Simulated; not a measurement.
# CaTiN2: what a guessed cell relaxes into, part 4 of 4

Where does this trial cell of CaTiN2 go when cell and atoms are let free?

DFT PBE, scalar-relativistic, plane waves, PAW.

### 5 Final relaxation

The end of the coarse run is made exact in the group found at a tolerance of 0.06 Å and reduced to its primitive cell. 

Input file input.yaml:

```yaml
crystal:
  lattice:
    - [3.661642143, 0.0, 0.0]
    - [-1.8308210715, 3.1710751154, 0.0]
    - [0.0, 0.0, 6.4292941587]
  atoms:
    - { symbol: Ca, position: [0.0, 0.0, 0.0] }
    - { symbol: Ti, position: [0.0, 0.0, 0.5] }
    - { symbol: "N", position: [0.3333333333, 0.6666666667, 0.5] }
    - { symbol: "N", position: [0.6666666667, 0.3333333333, 0.5] }
basis:
  ecutwfc: 420
kpoints:
  mp_grid: { grid: [12, 12, 8] }
hamiltonian:
  xc: pbe
scf:
  occupations: { method: gaussian, width: 0.1 }
output:
  forces: true
  stress: true
  eigenvalues: true
  write_density: true
  write_potential: true
  elf: true
  volumetric_format: npy
relax:
  adjacent_minimum: "off"
  f_tol: 0.01
  max_steps: 80
  cell: { stress_tol: 0.05 }
```

Run with:

```
$ dft run input.yaml --threads 1 --pin off --max-ram 2560MiB --backend cpu --events-out ev --progress --plain --runs-dir out
```

Output:

```text
Warning: RAYON_NUM_THREADS=1 ignored (pool sized by the plan → 1); use --threads N
Engine: dft, x86_64-unknown-linux-gnu
Pseudopotentials: kind: paw
Pseudopotential: Ca, paw, valence charge 10, recommended cutoff 420 eV (normal), Ca.paw
Pseudopotential: Ti, paw, valence charge 12, recommended cutoff 420 eV (normal), Ti.paw
Pseudopotential: N, paw, valence charge 5, recommended cutoff 420 eV (normal), N.paw
Functional definition: PBE
  parameter kappa = 0.804
  parameter beta = 0.06672455060314922
  exchange = pbe_x(kappa = kappa, mu = beta*pi^2/3)
  correlation = pbe_c(beta = beta)
Crystal: 4 atoms, lattice volume = 74.653 Å³
Basis set: ecut = 420 eV, 1461 PW (Γ), exchange–correlation on 50×50×90 points (8 copies of the dense FFT grid, shifted against one another)
Bands: 20, of which v1, the nominal top of the filled ones, is band 16 counted from 1 (15 counted from 0)
Symmetry: 24 space group operations
Space group: P6/mmm (ITA 191), of the structure as read, at distance tolerance 4.2e-5 Å
k-points: 95 of 1152
Non-local potential: Ca, projectors of the file, l = 0: 3, l = 1: 2, l = 2: 2
Non-local potential: Ti, projectors of the file, l = 0: 3, l = 1: 2, l = 2: 3, l = 3: 1
Non-local potential: N, projectors of the file, l = 0: 2, l = 1: 2, l = 2: 1
PAW form: soft (Blöchl's): semilocal exchange-correlation on the pseudo side does not see the compensation charge
PAW one-centre angular grid: Ca, 110 points (default); XC on 64 Gauss nodes
PAW one-centre angular grid: Ti, 590 points (default); XC on 64 Gauss nodes
PAW one-centre angular grid: N, 110 points (default); XC on 64 Gauss nodes
Initial density: superposition of atomic densities (neutral atoms: chi_scale 0, normalization atom), corrected by the library's trained network
Initial wavefunctions: pseudopotential atomic-orbital guess
Functional: x = pbe(κ = 0.804, μ = 0.2195149727645171), c = pbe(β = 0.06672455060314922)
SCF iter   1: F=—  HF=-5081.457035 eV  |F-HF|=—  |Δ(HF+E_count)|=         —  Δρ=2.16e-2  dr2=4.89e-1  ethr=1.77e-3  ⟨swp⟩=5.6  Hψ=9759  notcnv=0
preconditioner: auto → Kerker (q_TF=auto, 2.369 Å⁻¹)  [metal: Δε(μ)=0.009 eV  Ē_g=6.234 eV  σ=0.100 eV  W_gap=0.05  n_scr=22 (ndim 8)  ℏωp=17.2 eV  f_vac=0.000  D(μ)=3.24/eV (n_scr^D=34)]
SCF iter   2: F=—  HF=-5081.406002 eV  |F-HF|=—  |Δ(HF+E_count)|=   5.10e-2  Δρ=5.50e-3  dr2=2.86e-2  ethr=1.53e-3  ⟨swp⟩=1.9  Hψ=2823  notcnv=0  defer=10
SCF iter   3: F=—  HF=-5081.403648 eV  |F-HF|=—  |Δ(HF+E_count)|=   2.35e-3  Δρ=2.50e-3  dr2=8.14e-3  ethr=8.92e-5  ⟨swp⟩=1.1  Hψ=1898  notcnv=0  defer=10
SCF iter   4: F=—  HF=-5081.403195 eV  |F-HF|=—  |Δ(HF+E_count)|=   4.53e-4  Δρ=7.95e-4  dr2=7.75e-4  ethr=2.54e-5  ⟨swp⟩=1.2  Hψ=1911  notcnv=0  defer=10
SCF iter   5: F=—  HF=-5081.403167 eV  |F-HF|=—  |Δ(HF+E_count)|=   2.87e-5  Δρ=2.84e-4  dr2=7.85e-5  ethr=2.42e-6  ⟨swp⟩=2.4  Hψ=2701  notcnv=0  defer=10
SCF iter   6: F=—  HF=-5081.403136 eV  |F-HF|=—  |Δ(HF+E_count)|=   3.06e-5  Δρ=6.78e-5  dr2=4.47e-6  ethr=2.45e-7  ⟨swp⟩=2.0  Hψ=2303  notcnv=0  defer=10
SCF iter   7: F=—  HF=-5081.403138 eV  |F-HF|=—  |Δ(HF+E_count)|=   1.36e-6  Δρ=2.26e-5  dr2=6.73e-7  ethr=1.40e-8  ⟨swp⟩=2.0  Hψ=2304  notcnv=0  defer=10
SCF iter   8: F=—  HF=-5081.403138 eV  |F-HF|=—  |Δ(HF+E_count)|=   6.46e-8  Δρ=7.37e-6  dr2=1.09e-7  ethr=2.10e-9  ⟨swp⟩=2.0  Hψ=2303  notcnv=0  defer=10
SCF iter   9: F=-5081.403138 eV  HF=-5081.403138 eV  |F-HF|=9.19e-11  |Δ(HF+E_count)|=   1.36e-9  Δρ=1.14e-6  dr2=1.14e-9  ethr=3.13e-10  ⟨swp⟩=7.7  Hψ=10301  notcnv=0
the search or the solves at the SCF's close seem to have found levels that the self-consistency loop had missed (the run counts 1). By its estimate they hold under 1e-12 electrons; where the run keeps them, the occupations were computed again with them
SCF 1 converged in 9 iterations: F = -5081.403138 eV  dr2 = 1.14e-9
relax step   1: F+E_penalty+E_count = -5081.40313761 eV  Δ(F+E_penalty+E_count) = +0.000e0 eV  max|allowed force component| = 4.996e-16 eV/Å  Δτ_max = 0.0000 Å  P = -0.220 GPa  Ω = 74.653 Å³  (9 SCF iters, dr2 threshold 1.00e-7 eV, accepted)
Crystal: 4 atoms, lattice volume = 74.552 Å³
Initial density: handed on by an earlier stage of this run
Initial wavefunctions: those handed on with the density
iter 1 solved again at ethr=5.80e-7 eV; its pass at ethr=3.10e-3 eV (dr2=1.85e-4 eV) is discarded
SCF iter   1: F=—  HF=-5081.403482 eV  |F-HF|=—  |Δ(HF+E_count)|=         —  Δρ=2.27e-4  dr2=1.91e-4  ethr=5.80e-7  ⟨swp⟩=2.0  Hψ=11219  notcnv=0
preconditioner: auto → Kerker (q_TF=auto, 2.370 Å⁻¹)  [metal: Δε(μ)=0.002 eV  Ē_g=6.330 eV  σ=0.100 eV  W_gap=0.01  n_scr=22 (ndim 8)  ℏωp=17.2 eV  f_vac=0.000  D(μ)=4.04/eV (n_scr^D=36)]
SCF iter   2: F=—  HF=-5081.403418 eV  |F-HF|=—  |Δ(HF+E_count)|=   6.40e-5  Δρ=7.83e-5  dr2=2.94e-5  ethr=5.80e-7  ⟨swp⟩=1.5  Hψ=1945  notcnv=0
SCF iter   3: F=—  HF=-5081.403414 eV  |F-HF|=—  |Δ(HF+E_count)|=   3.99e-6  Δρ=4.56e-5  dr2=3.73e-6  ethr=9.19e-8  ⟨swp⟩=1.3  Hψ=1934  notcnv=0
SCF iter   4: F=—  HF=-5081.403413 eV  |F-HF|=—  |Δ(HF+E_count)|=   6.80e-7  Δρ=2.10e-5  dr2=5.13e-7  ethr=1.17e-8  ⟨swp⟩=2.0  Hψ=2352  notcnv=0
iter 5 did not close the SCF: its close was put off for the readings that it lacked (scf_convergence_deferred on its scf_iter line)
SCF iter   5: F=-5081.403413 eV  HF=-5081.403413 eV  |F-HF|=9.75e-9  |Δ(HF+E_count)|=   6.94e-8  Δρ=5.96e-6  dr2=4.36e-8  ethr=1.60e-9  ⟨swp⟩=2.0  Hψ=2344  notcnv=0
SCF iter   6: F=-5081.403413 eV  HF=-5081.403413 eV  |F-HF|=1.51e-9  |Δ(HF+E_count)|=   2.90e-9  Δρ=2.17e-6  dr2=3.82e-9  ethr=1.36e-10  ⟨swp⟩=5.6  Hψ=10362  notcnv=0
SCF 2 converged in 6 iterations: F = -5081.403413 eV  dr2 = 3.82e-9
relax step   2: F+E_penalty+E_count = -5081.40341317 eV  Δ(F+E_penalty+E_count) = -2.756e-4 eV  max|allowed force component| = 8.697e-16 eV/Å  Δτ_max = 0.0000 Å  P = -0.073 GPa  Ω = 74.552 Å³  energy of the carried Pulay correction = +1.397e-4 eV  (6 SCF iters, dr2 threshold 2.65e-7 eV, accepted)
Crystal: 4 atoms, lattice volume = 74.520 Å³
iter 1 solved again at ethr=5.13e-7 eV; its pass at ethr=3.10e-3 eV (dr2=1.64e-4 eV) is discarded
SCF iter   1: F=—  HF=-5081.403545 eV  |F-HF|=—  |Δ(HF+E_count)|=         —  Δρ=2.38e-4  dr2=1.67e-4  ethr=5.13e-7  ⟨swp⟩=2.3  Hψ=10560  notcnv=0
preconditioner: auto → Kerker (q_TF=auto, 2.370 Å⁻¹)  [metal: Δε(μ)=0.004 eV  Ē_g=6.334 eV  σ=0.100 eV  W_gap=0.02  n_scr=22 (ndim 8)  ℏωp=17.2 eV  f_vac=0.000  D(μ)=4.04/eV (n_scr^D=36)]
SCF iter   2: F=—  HF=-5081.403535 eV  |F-HF|=—  |Δ(HF+E_count)|=   9.84e-6  Δρ=7.26e-5  dr2=2.54e-5  ethr=5.13e-7  ⟨swp⟩=1.4  Hψ=1939  notcnv=0
SCF iter   3: F=—  HF=-5081.403480 eV  |F-HF|=—  |Δ(HF+E_count)|=   5.53e-5  Δρ=2.96e-5  dr2=2.26e-6  ethr=7.93e-8  ⟨swp⟩=1.2  Hψ=1922  notcnv=0
SCF iter   4: F=—  HF=-5081.403480 eV  |F-HF|=—  |Δ(HF+E_count)|=   4.03e-7  Δρ=1.14e-5  dr2=1.67e-7  ethr=7.07e-9  ⟨swp⟩=1.5  Hψ=2035  notcnv=0
iter 5 did not close the SCF: its close was put off for the readings that it lacked (scf_convergence_deferred on its scf_iter line)
SCF iter   5: F=-5081.403480 eV  HF=-5081.403480 eV  |F-HF|=2.17e-9  |Δ(HF+E_count)|=   1.36e-8  Δρ=3.92e-6  dr2=1.40e-8  ethr=5.21e-10  ⟨swp⟩=2.0  Hψ=2397  notcnv=0
SCF iter   6: F=-5081.403480 eV  HF=-5081.403480 eV  |F-HF|=4.86e-10  |Δ(HF+E_count)|=   2.22e-9  Δρ=1.28e-6  dr2=1.54e-9  ethr=4.37e-11  ⟨swp⟩=5.1  Hψ=10271  notcnv=0
SCF 3 converged in 6 iterations: F = -5081.403480 eV  dr2 = 1.54e-9
relax step   3: F+E_penalty+E_count = -5081.40347965 eV  Δ(F+E_penalty+E_count) = -6.648e-5 eV  max|allowed force component| = 4.996e-16 eV/Å  Δτ_max = 0.0000 Å  P = +0.008 GPa  Ω = 74.520 Å³  energy of the carried Pulay correction = +1.794e-4 eV  (6 SCF iters, dr2 threshold 3.60e-8 eV, accepted)
Initial wavefunctions: pseudopotential atomic-orbital guess (no wavefunctions were taken with the density)
iter 1 solved again at ethr=1.52e-5 eV; its pass at ethr=3.10e-3 eV (dr2=4.88e-3 eV) is discarded
SCF iter   1: F=—  HF=-5081.403319 eV  |F-HF|=—  |Δ(HF+E_count)|=         —  Δρ=9.31e-6  dr2=1.94e-8  ethr=1.52e-5  ⟨swp⟩=1.8  Hψ=12568  notcnv=0
eigensolver tolerance schedule: the retry pair's looser diagonalisation over-reported the residual by 250978.39 of it (diagonalisation noise at an unbounded share of the residual, at the tolerance the schedule requests for it); recorded, not acted on — ethr = c·dr2/N_el stays at c = 1.0e-1
preconditioner: auto → Kerker (q_TF=auto, 2.370 Å⁻¹)  [metal: Δε(μ)=0.004 eV  Ē_g=6.335 eV  σ=0.100 eV  W_gap=0.02  n_scr=22 (ndim 8)  ℏωp=17.2 eV  f_vac=0.000  D(μ)=4.04/eV (n_scr^D=36)]
SCF iter   2: F=—  HF=-5081.403274 eV  |F-HF|=—  |Δ(HF+E_count)|=   4.58e-5  Δρ=6.68e-6  dr2=1.82e-8  ethr=6.07e-11  ⟨swp⟩=3.6  Hψ=5114  notcnv=0
SCF iter   3: F=—  HF=-5081.403274 eV  |F-HF|=—  |Δ(HF+E_count)|=   4.02e-9  Δρ=2.94e-6  dr2=1.57e-9  ethr=5.69e-11  ⟨swp⟩=2.0  Hψ=2319  notcnv=0
SCF iter   4: F=—  HF=-5081.403274 eV  |F-HF|=—  |Δ(HF+E_count)|=   2.76e-9  Δρ=6.31e-7  dr2=2.77e-10  ethr=4.91e-12  ⟨swp⟩=2.0  Hψ=2626  notcnv=0
SCF iter   5: F=—  HF=-5081.403274 eV  |F-HF|=—  |Δ(HF+E_count)|=  3.00e-11  Δρ=2.32e-7  dr2=4.63e-11  ethr=1.00e-12  ⟨swp⟩=1.7  Hψ=2005  notcnv=0
SCF iter   6: F=-5081.403274 eV  HF=-5081.403274 eV  |F-HF|=0.00e0  |Δ(HF+E_count)|=  9.09e-13  Δρ=4.38e-8  dr2=2.54e-12  ethr=1.00e-12  ⟨swp⟩=5.0  Hψ=7406  notcnv=0
SCF 4 converged in 6 iterations: F = -5081.403274 eV  dr2 = 2.54e-12
relax step   4: F+E_penalty+E_count = -5081.40327361 eV  Δ(F+E_penalty+E_count) = +2.060e-4 eV  max|allowed force component| = 5.921e-16 eV/Å  Δτ_max = 0.0000 Å  P = +0.004 GPa  Ω = 74.520 Å³  stress off target by 2.15e-2 GPa  SCF on the basis re-selected at this cell (its energy is not comparable with the rows above)  (6 SCF iters)
basis re-selected at this cell: Δ(F+E_penalty+E_count) = +2.060e-4 eV, ΔP = -0.004 GPa vs the last step (what re-selecting the basis moved, of the pressure what is left beyond the Pulay correction that the steps carried, after the strain that the cell walked since its last selection, with what the two solves' SCF thresholds leave and, on support functions, any second-order correction that the steps lacked; it is no measure of the basis error at this ecutwfc). This SCF's stress stands 2.15e-2 GPa from its target on what of the cell is left free (relax.cell.stress_tol is 5.00e-2 GPa) and its largest allowed force component is 5.92e-16 eV/Å (relax.f_tol is 1.00e-2 eV/Å): within both
SCF converged after 6 iterations
Free energy (F): -5081.403274 eV
Harris-Foulkes:  -5081.403274 eV  (|F-HF|=0.00e0)
Internal energy: -5081.383095 eV  (E = F + TS)
E sigma→0 (E₀):  -5081.393184 eV
Entropy (-TS):   -0.020178 eV (-5.045 meV/atom)
Fermi energy:    7.491867 eV
--- Per-component energies (eV) ---
  E_band       = -384.498497
  E_kinetic    = 799.557188
  E_local      = -2856.466936  (includes V_loc(G=0)·N_el)
  E_nonlocal   = 164.462549
  E_hartree    = 1109.724511
  E_xc         = -351.429797
  E_vxc        = -441.261173  (∫ρ·V_xc dr)
  E_paw        = -2157.673778  (= ΣΔE_a)
  E_vpaw       = -270.239399  (= ΣTr[D̂ρ^β])
  E_aug_tail   = 0.000262  (compensation charges beyond the density's cutoff)
  E_ewald      = -1789.557095
  E_smearing   = -0.020178  (= −TS)
  E_closure    = -0.000000  (closes the sum)
  Σ components = -5081.403274   (vs F -5081.403274, Δ=0.00e0)
--- Forces (eV/Å), atoms counted from 1 ---
  atom   1  Ca     0.00000000     0.00000000     0.00000000
  atom   2  Ti     0.00000000     0.00000000     0.00000000
  atom   3  N      0.00000000    -0.00000000     0.00000000
  atom   4  N     -0.00000000     0.00000000    -0.00000000
  max |Σ_I F_I| component: 1.48e-16 eV/Å
--- Stress (GPa, compression-positive) ---
       -0.005074      -0.000000      -0.000000
       -0.000000      -0.005074      -0.000000
       -0.000000      -0.000000       0.021501
  P = ⅓ Tr σ = 0.0038 GPa (0.038 kbar)
--- Band table (eV; the first three rows and the last of 95) ---
  k-point 0: bands = ["-49.4208", "-34.8406", "-25.8767", "-25.5933", "-25.5933", "-15.8105", "-15.7500", "-15.7500", "-8.7565", "-2.6739", "1.5576", "1.5576", "3.0807", "4.2958", "7.2783", "8.1091", "8.3574", "8.3574", "8.7856", "8.7856"]
  k-point 1: bands = ["-49.4208", "-34.8406", "-25.8766", "-25.5933", "-25.5933", "-15.8111", "-15.7500", "-15.7500", "-8.7557", "-2.6738", "1.5579", "1.5579", "2.9606", "4.5076", "7.2534", "8.1080", "8.3533", "8.3533", "8.8030", "8.8030"]
  k-point 2: bands = ["-49.4208", "-34.8407", "-25.8763", "-25.5933", "-25.5933", "-15.8126", "-15.7500", "-15.7500", "-8.7539", "-2.6738", "1.5581", "1.5581", "2.7521", "4.9773", "7.1518", "8.1049", "8.3439", "8.3439", "8.8449", "8.8449"]
  k-point 94: bands = ["-49.4129", "-34.8163", "-25.8662", "-25.6798", "-25.6798", "-15.8918", "-15.8918", "-15.7818", "-6.1724", "-6.1724", "1.2924", "4.4978", "4.4978", "5.8512", "5.8512", "8.0754", "8.5402", "8.5402", "9.0249", "9.2514"]
--- Relaxed structure (3 steps of the walk, 3 accepted, 1 SCFs on fresh bases) ---
  F+E_penalty+E_count = -5081.40327361 eV   max|allowed force component| = 5.921e-16 eV/Å   (the final SCF, on the basis selected at the relaxed cell)
  cell:  # Å, volume = 74.5202 Å³
    - [3.6577517365540935, 2.6238826757391446e-33, -6.699274916780795e-34]
    - [-1.8288758682770467, 3.1677059245924903, -4.188857745988399e-20]
    - [-1.176292150022451e-33, -8.492828980018462e-20, 6.4315353324702516]
  atoms:
    - { symbol: Ca, position: [8.9529525539266e-34, 3.441609744652137e-34, 0.0] }
    - { symbol: Ti, position: [-3.9195683633818355e-34, -3.054404521176632e-34, 0.5] }
    - { symbol: N, position: [0.3333333333333333, 0.6666666666666667, 0.5] }
    - { symbol: N, position: [0.6666666666666666, 0.33333333333333326, 0.5] }
```

Wall time 69 s (1 thread of Intel Xeon at 2.50GHz (Skylake/Cascade Lake), shared host); peak memory 0.47 GiB.

The steps of the relaxation:

| step | energy from step 1 (eV/cell) | largest force component (eV/Å) | pressure (GPa) | volume (Å³) |
| --- | --- | --- | --- | --- |
| 1 | 0.0000 | 0.0000 | -0.22 | 74.65 |
| 2 | -0.0003 | 0.0000 | -0.07 | 74.55 |
| 3 | -0.0003 | 0.0000 | 0.01 | 74.52 |
| 4 | -0.0001 | 0.0000 | 0.00 | 74.52 |

Step 1 is the start. Step 4 repeats the geometry before it on a plane-wave basis chosen anew for that cell, so its energy need not be comparable with the rows above.

|  | before | after | change |
| --- | --- | --- | --- |
| a (Å) | 3.662 | 3.658 | -0.1 % |
| b (Å) | 3.662 | 3.658 | -0.1 % |
| c (Å) | 6.429 | 6.432 | 0.0 % |
| volume (Å³/atom) | 18.66 | 18.63 | -0.2 % |
| shortest distance (Å) | 2.114 | 2.112 | -0.1 % |
| space group (0.01 Å) | P6/mmm | P6/mmm | same |

The run keeps the 24 symmetry operations of the start, so it could not have lowered the symmetry.

Density in a lattice plane of the grid's cell (edges 3.66 and 3.66 Å, at 0.500 of the third edge), which holds Ti and N.

Ten even steps from '0' (0.36 e/Å³) to '9' (10.07 e/Å³):
```
986310000000000000014689
753100000000000000024678
421000000111000000013455
100000011221100000011222
000000122322100000000000
000001233332100000000000
000012233321100000000000
000012233211000000000000
000012222110000000000000
000011111000000011111000
000000000000001122221000
000000000000011233221000
000000000000112333221000
000000000000123333210000
000000000000122322100000
122211000000112211000000
455431000000011100000012
787642000000000000000135
998641000000000000001368
998531000000000000013589
```
Columns run along the first of these edges and rows up along the second, over one cell in 24 and 20 even steps from the bottom left corner. Atoms in the plane (fractional): Ti at (1.00, 1.00), N at (0.33, 0.67), N at (0.67, 0.33).

ELF in the same plane.

Ten even steps from ' ' (0.00) to '@' (0.82):
```
..==**##**--..::--==========----::::--**##**--..
++####**--::--++############**==::::==####**++==
####++--::==##%%@@@@@@@@@@@@%%++--::==**########
++==::--++%%@@@@@@%%%%@@@@@@@@++--::--++**####**
::::--++%%@@@@%%**++**%%@@@@%%++::..::--======--
..::==##@@@@##++----++%%@@@@##--::....::::::::..
::--**%%@@%%++--::--##%%@@##==::::::--====----::
::--**%%@@%%**==++**%%%%##++----==**######**++--
::==**%%@@%%%%##%%%%%%##==----++##@@@@@@@@%%**--
::==**%%@@@@@@@@@@%%**==--==**%%@@@@@@@@@@%%**==
::--**%%@@@@@@@@##++----==##%%%%%%##%%%%@@%%**==
::--++**######**==----++##%%%%**++==**%%@@%%**--
::::----====--::::::==##@@%%##--::--++%%@@%%**--
....::::::::....::--##@@@@%%++----++##@@@@##==::
::--======--::..::++%%@@@@%%**++**%%@@@@%%++--::
++**####**++--::--++@@@@@@@@%%%%@@@@@@%%++--::==
##########**==::--++%%@@@@@@@@@@@@%%##==::--++##
++==++**####==::::==**############++--::--**####
....--**##**--::::----==========--::..--**##**==
  ..==**##++::....::::::::::::::....::++##**==..
```
Columns run along the first of these edges and rows up along the second, over one cell in 24 and 20 even steps from the bottom left corner. Atoms in the plane (fractional): Ti at (1.00, 1.00), N at (0.33, 0.67), N at (0.67, 0.33).

Both are smooth fields of the valence electrons: close to the nuclei they are not physical.

Maxima of ELF outside the ion cores: 0.84 beside N, off the lines to its neighbours, 0.7 Å from N; 0.84 in the shell around N, 0.6 Å from N; 0.64 between the atoms, 2.0 Å from Ca.

### 6 A run with other settings

input.yaml: that of step 5 with these lines changed.

```diff
@@ -11,3 +11,3 @@
 basis:
-  ecutwfc: 420
+  ecutwfc: "120 eV"
 kpoints:
@@ -18,10 +18,7 @@
   occupations: { method: gaussian, width: 0.1 }
+  max_iter: 75
 output:
   forces: true
+  eigenvalues: true
   stress: true
-  eigenvalues: true
-  write_density: true
-  write_potential: true
-  elf: true
-  volumetric_format: npy
 relax:
```

Run with:

```
$ dft run input.yaml --threads 1 --pin off --max-ram 2560MiB --backend cpu --events-out ev --progress --plain --runs-dir out
```

Output (excerpt; [...] marks lines left out):

```text
Warning: basis.ecutwfc = 120 eV is below the records' recommended 420 eV, and the density's cutoff is lower with it unless basis.ecutrho_ratio is high enough to keep the records' density cutoff: compare with a run at a higher cutoff
Warning: RAYON_NUM_THREADS=1 ignored (pool sized by the plan → 1); use --threads N
[...]
[... 3 set-up lines as earlier in the session ...]
[...]
  cell:  # Å, volume = 89.1819 Å³
    - [4.224064876098781, 2.652555572382966e-29, 2.2190789888926654e-30]
    - [-2.1120324380493907, 3.6581474899351116, 3.008871355615107e-18]
    - [3.896369722603534e-30, 6.100429137417503e-18, 5.771450917888177]
  atoms:
    - { symbol: Ca, position: [2.784479446832945e-32, -5.944099719965073e-32, 0.0] }
    - { symbol: Ti, position: [2.7781539447785877e-32, -6.567421110360474e-32, 0.5] }
    - { symbol: N, position: [0.3333333333333332, 0.6666666666666665, 0.5] }
    - { symbol: N, position: [0.6666666666666667, 0.3333333333333332, 0.5] }
```

It took 4.7 min on 1 thread of Intel Xeon at 2.50GHz (Skylake/Cascade Lake), shared host; peak memory 0.34 GiB.

### 7 A look at that input

This run ends as converged, with warnings (cutoff below recommended). Its log warns: «basis.ecutwfc = 120 eV is below the records' recommended 420 eV ...»

In the input, basis.ecutwfc is 120 eV. With so few plane waves the basis is incomplete by a wide margin. The potentials' recommended cutoff is 420 eV.

The way back: set basis.ecutwfc to 420.

```csv
run,ending,energy change,pressure (GPa),gap (eV),force (eV/Å),cycles,time
step 5,converged,0,0.0,0.00,0.00,-,69 s
altered,converged,+25.25 eV/atom,0.0,0.00,0.00,-,4.7 min
```

Changing the cutoff moves the energy by +25.25 eV/atom, and the final volume goes from 74.52 to 89.18 Å³. The lower cutoff gives the higher energy: the smaller basis describes the state less well. The log warns that the cutoff is under what these potentials recommend, so the shift is basis error.

### 8 Outcome

This closing draws on all 4 parts. Changes of volume or cell count from the first structure of part 1.

| quantity | value |
| --- | --- |
| symmetry at the end (tolerance 0.05 Å) | space group P6/mmm (No. 191) |
| conventional cell | a = 3.658 Å, b = 3.658 Å, c = 6.432 Å, α = 90.00°, β = 90.00°, γ = 120.00° |
| volume | 18.63 Å³/atom |
| energy over the elements (uncorrected; H, N, O, F and Cl as molecules) | +0.79 eV/atom |
| gap on the mesh | none (metal) |

What this shows: The space group P6/mmm (No. 191) is kept, and the volume per atom grows by 7.3 % from the first guess. The formation energy is positive, so the separate elements lie lower. No finished test with a distortion of lower symmetry is shown, so the end may be a saddle point. Other magnetic orders were not searched.
